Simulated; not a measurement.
# Mg2CdS3: one candidate of a structure search

The task: take a trial cell of Mg2CdS3 to zero force and stress.

Method: DFT PBE, scalar-relativistic, plane waves, PAW.

## 1. The structure to begin with

The structure is tetragonal, space group I-4m2 (No. 119). Conventional cell: a = 3.931 Å, b = 3.931 Å, c = 16.676 Å, α = 90.00°, β = 90.00°, γ = 90.00°. Mg (site symmetry 2mm) is surrounded by 4 S at 2.41 Å. Around Cd (site symmetry -4m2) lie 4 S at 2.41 Å. S (site symmetry -4m2) has 4 Mg at 2.41 Å as nearest neighbours. Around S (site symmetry 2mm) lie 2 Cd at 2.41 Å and 2 Mg at 2.41 Å.

As a file:

```cif
data_structure
_symmetry_space_group_name_H-M 'I-4m2'
_symmetry_Int_Tables_number 119
_cell_length_a 3.9306
_cell_length_b 3.9306
_cell_length_c 16.6761
_cell_angle_alpha 90.000
_cell_angle_beta 90.000
_cell_angle_gamma 90.000
_cell_volume 257.64
loop_
_atom_site_label
_atom_site_type_symbol
_atom_site_symmetry_multiplicity
_atom_site_Wyckoff_symbol
_atom_site_fract_x
_atom_site_fract_y
_atom_site_fract_z
_atom_site_occupancy
Mg1 Mg 4 e 0.50000 0.50000 0.16667 1
Cd1 Cd 2 a 0.00000 0.00000 0.00000 1
S1 S 2 c 0.00000 0.50000 0.25000 1
S2 S 4 f 0.50000 0.00000 0.41667 1
```

The start is an ordering of an alloy on its end members' structure types: elements ordered on the sites of the CdS type, Cd/Mg on Cd (I-4m2, No. 119).

## 2. A first look at the guess

The input, input.yaml:

```yaml
crystal:
  lattice:
    - [-1.96529882, 1.96529882, 8.33805673]
    - [1.96529882, -1.96529882, 8.33805673]
    - [1.96529882, 1.96529882, -8.33805673]
  atoms:
    - { symbol: Mg, position: [0.66666667, 0.66666667, 0.0] }
    - { symbol: Mg, position: [0.33333333, 0.33333333, 0.0] }
    - { symbol: Cd, position: [0.0, 0.0, 0.0] }
    - { symbol: S, position: [0.75, 0.25, 0.5] }
    - { symbol: S, position: [0.41666667, 0.91666667, 0.5] }
    - { symbol: S, position: [0.08333333, 0.58333333, 0.5] }
basis:
  ecutwfc: 420
kpoints:
  mp_grid: { grid: [6, 6, 6] }
hamiltonian:
  xc: pbe
scf:
  occupations: { method: gaussian, width: 0.1 }
  lower_state_search: "off"
output:
  forces: true
  stress: true
  eigenvalues: true
```

Started as:

```
> dft run input.yaml --threads 1 --pin off --max-ram 2560MiB --backend cpu --events-out ev --progress --plain --runs-dir out
```

The program printed:

```text
Warning: RAYON_NUM_THREADS=1 ignored (pool sized by the plan → 1); use --threads N
basis.fft_grid_basis auto: the FFT boxes are laid along the combinations [[1, 0, 1], [0, 1, 1], [0, 0, 1]] of the cell's own vectors, 3.931, 3.931 and 8.789 Å long. The dense box has 27×27×60 points. Along the cell's own vectors, as sized, it would have 60×60×60, 4.94 times as many. Of the 8 symmetry operations that the crystal satisfies within crystal.symmetry.tolerance (time reversal apart; of a slab, those that keep its plane) the dense box along the cell's own vectors carries 8, and the one as laid loses 6 of those. basis.fft_grid_basis: typed keeps the cell's own vectors: state it where this run's energies or levels are differenced outside the engine with another run's, or held beside a run that keeps those vectors.
Engine: dft, x86_64-unknown-linux-gnu
Pseudopotentials: kind: paw
Pseudopotential: Mg, paw, valence charge 10, recommended cutoff 420 eV (normal), Mg.paw
Pseudopotential: Cd, paw, valence charge 20, recommended cutoff 420 eV (normal), Cd.paw
Pseudopotential: S, paw, valence charge 6, recommended cutoff 420 eV (normal), S.paw
Functional definition: PBE
  parameter kappa = 0.804
  parameter beta = 0.06672455060314922
  exchange = pbe_x(kappa = kappa, mu = beta*pi^2/3)
  correlation = pbe_c(beta = beta)
Crystal: 6 atoms, lattice volume = 128.820 Å³
Basis set: ecut = 420 eV, 2543 PW (Γ), FFT grids on a1+a3, a2+a3, a3, exchange–correlation on 54×54×120 points (8 copies of the dense FFT grid, shifted against one another)
Bands: 35, of which v1, the nominal top of the filled ones, is band 29 counted from 1 (28 counted from 0)
Symmetry: 8 space group operations
Space group: I-4m2 (ITA 119), of the structure as read, at distance tolerance 5.1e-5 Å
k-points: 30 of 216 (time reversal used)
Non-local potential: Mg, projectors of the file, l = 0: 3, l = 1: 2, l = 2: 1
Non-local potential: Cd, projectors of the file, l = 0: 3, l = 1: 2, l = 2: 2, l = 3: 1
Non-local potential: S, projectors of the file, l = 0: 2, l = 1: 2, l = 2: 2
PAW form: soft (Blöchl's): semilocal exchange-correlation on the pseudo side does not see the compensation charge
PAW one-centre angular grid: Mg, 110 points (default); XC on 64 Gauss nodes
PAW one-centre angular grid: Cd, 590 points (default); XC on 64 Gauss nodes
PAW one-centre angular grid: S, 110 points (default); XC on 64 Gauss nodes
Initial density: superposition of atomic densities (neutral atoms: chi_scale 0, normalization atom), corrected by the library's trained network
Initial wavefunctions: pseudopotential atomic-orbital guess
Functional: x = pbe(κ = 0.804, μ = 0.2195149727645171), c = pbe(β = 0.06672455060314922)
SCF iter   1: F=—  HF=-14814.803634 eV  |F-HF|=—  |Δ(HF+E_count)|=         —  Δρ=4.93e-4  dr2=3.99e-4  ethr=1.77e-3  ⟨swp⟩=6.8  Hψ=4313  notcnv=0
preconditioner: auto → Resta (q_TF=auto, 2.389 Å⁻¹)  ε∞=4.1  [insulator: Δε(μ)=2.789 eV  Ē_g=10.876 eV  σ=0.100 eV  W_gap=1.00  n_scr=34 (ndim 8)  ℏωp=19.1 eV  f_vac=0.033  D(μ)=0.00/eV (n_scr^D=0)  ε∞_Penn≈4.1]
SCF iter   2: F=—  HF=-14814.804708 eV  |F-HF|=—  |Δ(HF+E_count)|=   1.07e-3  Δρ=2.72e-4  dr2=1.01e-4  ethr=6.88e-7  ⟨swp⟩=3.0  Hψ=2454  notcnv=0
SCF iter   3: F=—  HF=-14814.804750 eV  |F-HF|=—  |Δ(HF+E_count)|=   4.21e-5  Δρ=1.15e-4  dr2=2.23e-5  ethr=1.75e-7  ⟨swp⟩=2.1  Hψ=1496  notcnv=0
automatic band count: iteration 3 solves 34 bands in place of 35: the levels show a gap, and the empty bands left out lie too high to hold charge; the band table lists the bands solved (type scf.n_extra_bands for more)
SCF iter   4: F=—  HF=-14814.804901 eV  |F-HF|=—  |Δ(HF+E_count)|=   1.51e-4  Δρ=4.49e-5  dr2=3.75e-6  ethr=3.85e-8  ⟨swp⟩=2.0  Hψ=1500  notcnv=0
SCF iter   5: F=—  HF=-14814.804905 eV  |F-HF|=—  |Δ(HF+E_count)|=   3.99e-6  Δρ=2.58e-5  dr2=7.96e-7  ethr=6.47e-9  ⟨swp⟩=2.0  Hψ=1533  notcnv=0
SCF iter   6: F=-14814.804906 eV  HF=-14814.804906 eV  |F-HF|=1.36e-8  |Δ(HF+E_count)|=   6.17e-7  Δρ=4.67e-6  dr2=3.48e-8  ethr=1.72e-10  ⟨swp⟩=5.2  Hψ=4532  notcnv=0
SCF 1 converged in 6 iterations: F = -14814.804906 eV  dr2 = 3.48e-8
SCF converged after 6 iterations
Free energy (F): -14814.804906 eV
Harris-Foulkes:  -14814.804906 eV  (|F-HF|=1.36e-8)
Internal energy: -14814.804906 eV  (E = F + TS)
E sigma→0 (E₀):  -14814.804906 eV
Fermi energy:    6.971725 eV
--- Per-component energies (eV) ---
  E_band       = -1213.722446
  E_kinetic    = 986.977303
  E_local      = -8054.162891  (includes V_loc(G=0)·N_el)
  E_nonlocal   = 309.410197
  E_hartree    = 3359.319543
  E_xc         = -531.322278
  E_vxc        = -565.699388  (∫ρ·V_xc dr)
  E_paw        = -6468.345448  (= ΣΔE_a)
  E_vpaw       = -608.892380  (= ΣTr[D̂ρ^β])
  E_aug_tail   = 0.000012  (compensation charges beyond the density's cutoff)
  E_ewald      = -4416.681343
  E_smearing   = -0.000000  (= −TS)
  E_closure    = -0.000000  (closes the sum)
  Σ components = -14814.804906   (vs F -14814.804906, Δ=0.00e0)
--- Forces (eV/Å), atoms counted from 1 ---
  atom   1  Mg    -0.00000000     0.00000000    -0.00838821
  atom   2  Mg     0.00000000     0.00000000     0.00838821
  atom   3  Cd     0.00000000     0.00000000     0.00000000
  atom   4  S     -0.00000000     0.00000000    -0.00000000
  atom   5  S      0.00000000     0.00000000    -1.06985015
  atom   6  S     -0.00000000     0.00000000     1.06985015
  max |Σ_I F_I| component: 2.17e-19 eV/Å
--- Stress (GPa, compression-positive) ---
        8.441153       0.000000       0.000000
        0.000000       8.441153       0.000000
        0.000000       0.000000       8.283727
  P = ⅓ Tr σ = 8.3887 GPa (83.887 kbar)
--- Band table (eV; the first three rows and the last of 30) ---
  k-point 0: bands = ["-95.4573", "-68.5398", "-68.5397", "-56.5349", "-56.5349", "-56.5345", "-35.2972", "-35.2967", "-35.2967", "-35.2955", "-35.2942", "-35.2942", "-6.6934", "-6.1499", "-5.7911", "-1.9176", "-1.9176", "-1.6495", "-1.6430", "-1.3880", "2.3565", "2.9099", "4.0237", "4.0237", "4.3432", "4.3432", "5.4780", "5.5742", "5.5742", "8.3668", "9.7328", "9.9204", "11.0743", "11.1699"]
  k-point 1: bands = ["-95.4573", "-68.5398", "-68.5397", "-56.5351", "-56.5351", "-56.5344", "-35.2976", "-35.2970", "-35.2966", "-35.2956", "-35.2947", "-35.2945", "-6.4924", "-6.0915", "-5.7033", "-1.9136", "-1.8424", "-1.5792", "-1.4542", "-1.4329", "2.0976", "2.5886", "3.5592", "3.7533", "4.0431", "4.2237", "4.7864", "5.0299", "5.0634", "9.7876", "10.8050", "11.1934", "11.6411", "12.3122"]
  k-point 2: bands = ["-95.4573", "-68.5397", "-68.5397", "-56.5355", "-56.5355", "-56.5344", "-35.2986", "-35.2975", "-35.2962", "-35.2959", "-35.2958", "-35.2951", "-6.0934", "-5.9740", "-5.5127", "-1.7812", "-1.6563", "-1.5845", "-1.3733", "-1.1742", "1.7915", "2.4480", "2.7615", "2.9046", "3.0841", "4.1889", "4.2385", "4.4313", "4.5041", "9.7841", "10.2973", "10.6205", "11.1035", "12.4756"]
  k-point 29: bands = ["-95.4573", "-68.5398", "-68.5397", "-56.5349", "-56.5349", "-56.5345", "-35.2972", "-35.2967", "-35.2967", "-35.2955", "-35.2942", "-35.2942", "-6.5706", "-6.3809", "-5.6842", "-1.9174", "-1.9174", "-1.6590", "-1.5986", "-1.3880", "1.9371", "3.7950", "3.8635", "3.8635", "4.6323", "4.6565", "4.6565", "5.3981", "5.3981", "9.1145", "9.5964", "10.0617", "10.7127", "12.0575"]
```

Wall time 13 s (1 thread of AMD EPYC 7R43 (Zen 3), shared host); peak memory 0.44 GiB.

The probe gives pressure 8.4 GPa, largest force 1.07 eV/Å, gap on this mesh 2.79 eV. A guess like this is first relaxed loosely on the coarse mesh.

(Part 1 of 3 ends here.)
